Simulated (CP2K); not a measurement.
**AM1 run of CH4AlO2 (SMILES C[O][Al][OH])**

What is the energy change on altering one bond length of CH4AlO2 at AM1? 

The calculation is run with CP2K 2026.2.

6 further runs of the same task are left out: 5 that didn't finish, 1 set aside as unsound or not needed.

## Step 1: Starting point

CH4AlO2 has 8 atoms, charge 0, and is taken as a doublet. As SMILES, `C[O][Al][OH]`. The shape is that of a PBE0-D4/def2-TZVP optimisation. This is one conformer, not always the lowest.

Bond lengths: C1–O2 1.394 Å, O2–Al3 1.683 Å, Al3–O4 1.701 Å, C1–H5 1.097 Å, C1–H6 1.095 Å, C1–H7 1.095 Å, O4–H8 0.956 Å. Angles: C1–O2–Al3 139.7°, O2–Al3–O4 116.5°, O2–C1–H5 112.7°, O2–C1–H6 110.1°, O2–C1–H7 110.0°, Al3–O4–H8 121.5°, H5–C1–H6 108.0°, H5–C1–H7 108.0°, H6–C1–H7 107.9°.

## Step 2: A single-point energy at AM1

The input, mol.inp:

```
&GLOBAL
   PROJECT mol
   RUN_TYPE ENERGY
   PRINT_LEVEL MEDIUM
&END
&FORCE_EVAL
   METHOD Quickstep
   &DFT
      MULTIPLICITY 2
      UNRESTRICTED_KOHN_SHAM T
      ! Quickstep
      &QS
         METHOD AM1
         EPS_DEFAULT 1.0E-10
         &SE
            &COULOMB
               CUTOFF [angstrom] 50
               RC_RANGE [angstrom] 0
            &END
            &EXCHANGE
               CUTOFF [angstrom] 50
               RC_RANGE [angstrom] 0
            &END
         &END
      &END
      ! no periodic images
      &POISSON
         PERIODIC NONE
         POISSON_SOLVER ANALYTIC
      &END
      &SCF
         SCF_GUESS ATOMIC
         EPS_SCF 1.0E-06
         MAX_SCF 50
         &OT
            MINIMIZER DIIS
            PRECONDITIONER FULL_SINGLE_INVERSE
         &END
         &OUTER_SCF
            EPS_SCF 1.0E-06
            MAX_SCF 8
         &END
      &END
      &PRINT
         &MOMENTS
            PERIODIC F
            REFERENCE COM
            MAX_MOMENT 1
         &END
         &MO_CUBES
            NLUMO 5
            NHOMO -1
            WRITE_CUBE F
         &END
         &HIRSHFELD OFF
         &END
      &END
   &END
   ! structure
   &SUBSYS
      ! vacuum box
      &CELL
         ABC 11.7 15.1 13.2
         PERIODIC NONE
      &END
      &COORD
         UNIT bohr
         C      0.5531228     2.5811769    -1.2659275
         O     -0.0676522     0.5338476     0.2726875
         Al    -0.1182969    -2.6448607     0.1757445
         O     -1.1374262    -4.1420907     2.8306208
         H      1.2494869     1.9998972    -3.1291975
         H     -1.1062457     3.7839876    -1.5510872
         H      2.0220070     3.7255951    -0.3637723
         H     -1.2213300    -5.9450784     2.9256740
      &END
      &TOPOLOGY
         &CENTER_COORDINATES
         &END
      &END
   &END
&END
```

Run with:

```sh
OMP_NUM_THREADS=1 cp2k.psmp mol.inp > mol.out
```

The log of the run:

```text
CP2K| version string:                                       CP2K version 2026.2
[...]
 GLOBAL| Method name                                                        CP2K
[...]
 GLOBAL| Run type                                                         ENERGY
[...]
                             - Atoms:                                          8
[...]
                             - Spherical basis functions:                     20
[...]
 Number of electrons:                                                         12
[...]
     1 OT DIIS     0.80E-01    0.0     0.19036363       -27.9551300044 -2.80E+01
[...]
    15 OT DIIS     0.80E-01    0.0     0.00000085       -32.1307810870 -4.31E-10
  *** SCF run converged in    15 steps ***
  Core-core repulsion energy [eV]:                           1226.73883283725922
  Core Hamiltonian energy [eV]:                             -1440.34065854877281
  Two-electron integral energy [eV]:                        -1321.44238411313813
  Electronic energy [eV]:                                   -2101.06185060534153
  Total energy [eV]:                                         -874.32301776808276
  Atomic reference energy [eV]:                               870.08173103904232
  Heat of formation [kcal/mol]:                               -97.80640323301847
[...]
 SE_DIPOLE| Moment [Debye]         -0.59839498       0.76576369       1.68079887
 SE_DIPOLE| Derivative [a.u.]       0.00000000       0.00000000       0.00000000
 *** WARNING in qs_scf_post_se.F:140 :: Printing of MO cube files not ***
 *** implemented for Semi-Empirical method.                           ***
 ENERGY| Total FORCE_EVAL ( QS ) energy [hartree]            -32.130781086953938
[...]
```

It took 1.3 s on 1 thread of Arm Neoverse V1, shared host; peak memory 0.14 GiB.

## Step 3: The distorted shape at the same level

The input, job.inp:

```
&GLOBAL
  PROJECT job
  RUN_TYPE ENERGY
  PRINT_LEVEL MEDIUM
&END

&FORCE_EVAL
  METHOD QUICKSTEP
  &DFT
    MULTIPLICITY 2
    SPIN_POLARIZED T
    &QS
      METHOD AM1
      EPS_DEFAULT 1.0E-10
      &SE
        &COULOMB
          CUTOFF [angstrom] 50
          RC_RANGE [angstrom] 0
        &END
        &EXCHANGE
          CUTOFF [angstrom] 50
          RC_RANGE [angstrom] 0
        &END
      &END
    &END
    &POISSON
      PERIODIC NONE
      POISSON_SOLVER ANALYTIC
    &END
    &SCF
      SCF_GUESS ATOMIC
      EPS_SCF 1.0E-06
      MAX_SCF 50
      &OT
        MINIMIZER DIIS
        PRECONDITIONER FULL_SINGLE_INVERSE
      &END
      &OUTER_SCF
        EPS_SCF 1.0E-06
        MAX_SCF 8
      &END
    &END
    &PRINT
      &MOMENTS
        PERIODIC F
        REFERENCE COM
        MAX_MOMENT 1
      &END
      &MO_CUBES
        NLUMO 5
        NHOMO -1
        WRITE_CUBE F
      &END
      &HIRSHFELD OFF
      &END
    &END
  &END
  &SUBSYS
    &CELL
      ABC 12.1 16.4 14.2
      PERIODIC NONE
    &END
    &COORD
      UNIT bohr
      C      1.2980680     5.0380193    -3.1123014
      O     -0.0676522     0.5338476     0.2726875
      Al    -0.1182969    -2.6448607     0.1757445
      O     -1.1374262    -4.1420907     2.8306208
      H      1.9944321     4.4567395    -4.9755714
      H     -0.3613005     6.2408300    -3.3974611
      H      2.7669521     6.1824374    -2.2101462
      H     -1.2213300    -5.9450784     2.9256740
    &END
    &TOPOLOGY
      &CENTER_COORDINATES
      &END
    &END
  &END
&END
```

Run with:

```sh
OMP_NUM_THREADS=1 cp2k.psmp -i job.inp -o job.out
```

The log of the run:

```text
CP2K| version string:                                       CP2K version 2026.2
[...]
 GLOBAL| Method name                                                        CP2K
[...]
 GLOBAL| Run type                                                         ENERGY
[...]
                             - Atoms:                                          8
[...]
                             - Spherical basis functions:                     20
[...]
 Number of electrons:                                                         12
[...]
     1 OT DIIS     0.80E-01    0.0     0.18543173       -28.0503929105 -2.81E+01
[...]
     6 OT DIIS     0.80E-01    0.0     0.00000093       -31.9934937761 -1.27E-09
  *** SCF run converged in     6 steps ***
  Core-core repulsion energy [eV]:                           1017.94125933212536
  Core Hamiltonian energy [eV]:                             -1423.44028394734914
  Two-electron integral energy [eV]:                         -930.17643087916963
  Electronic energy [eV]:                                   -1888.52849938693385
  Total energy [eV]:                                         -870.58724005480849
  Atomic reference energy [eV]:                               870.08173103904232
  Heat of formation [kcal/mol]:                               -11.65731576113977
[...]
 SE_DIPOLE| Moment [Debye]         -0.38329694       3.82940089       1.32301566
 SE_DIPOLE| Derivative [a.u.]       0.00000000       0.00000000       0.00000000
 *** WARNING in qs_scf_post_se.F:140 :: Printing of MO cube files not ***
 *** implemented for Semi-Empirical method.                           ***
 ENERGY| Total FORCE_EVAL ( QS ) energy [hartree]            -31.993493776136994
[...]
```

Wall time 1.9 s (1 thread of Arm Neoverse V1, shared host); peak memory 0.14 GiB.

## Step 4: Outcome

Level: AM1.

| quantity | value |
| --- | --- |
| first shape: total energy | -32.13078 Eh |
| first shape: dipole moment | 1.94 D |
| first shape: heat of formation | -97.8 kcal/mol |
| distorted shape: total energy | -31.99349 Eh |
| distorted shape: dipole moment | 4.07 D |
| distorted shape: heat of formation | -11.7 kcal/mol |
| energy change with the C1–O2 bond stretched from 1.394 to 3.068 Å | 3.736 eV |

What this shows: With the C1–O2 bond stretched from 1.394 to 3.068 Å the energy rises by 3.74 eV (86 kcal/mol). The first shape isn't relaxed at this level, so the change isn't measured from a minimum.
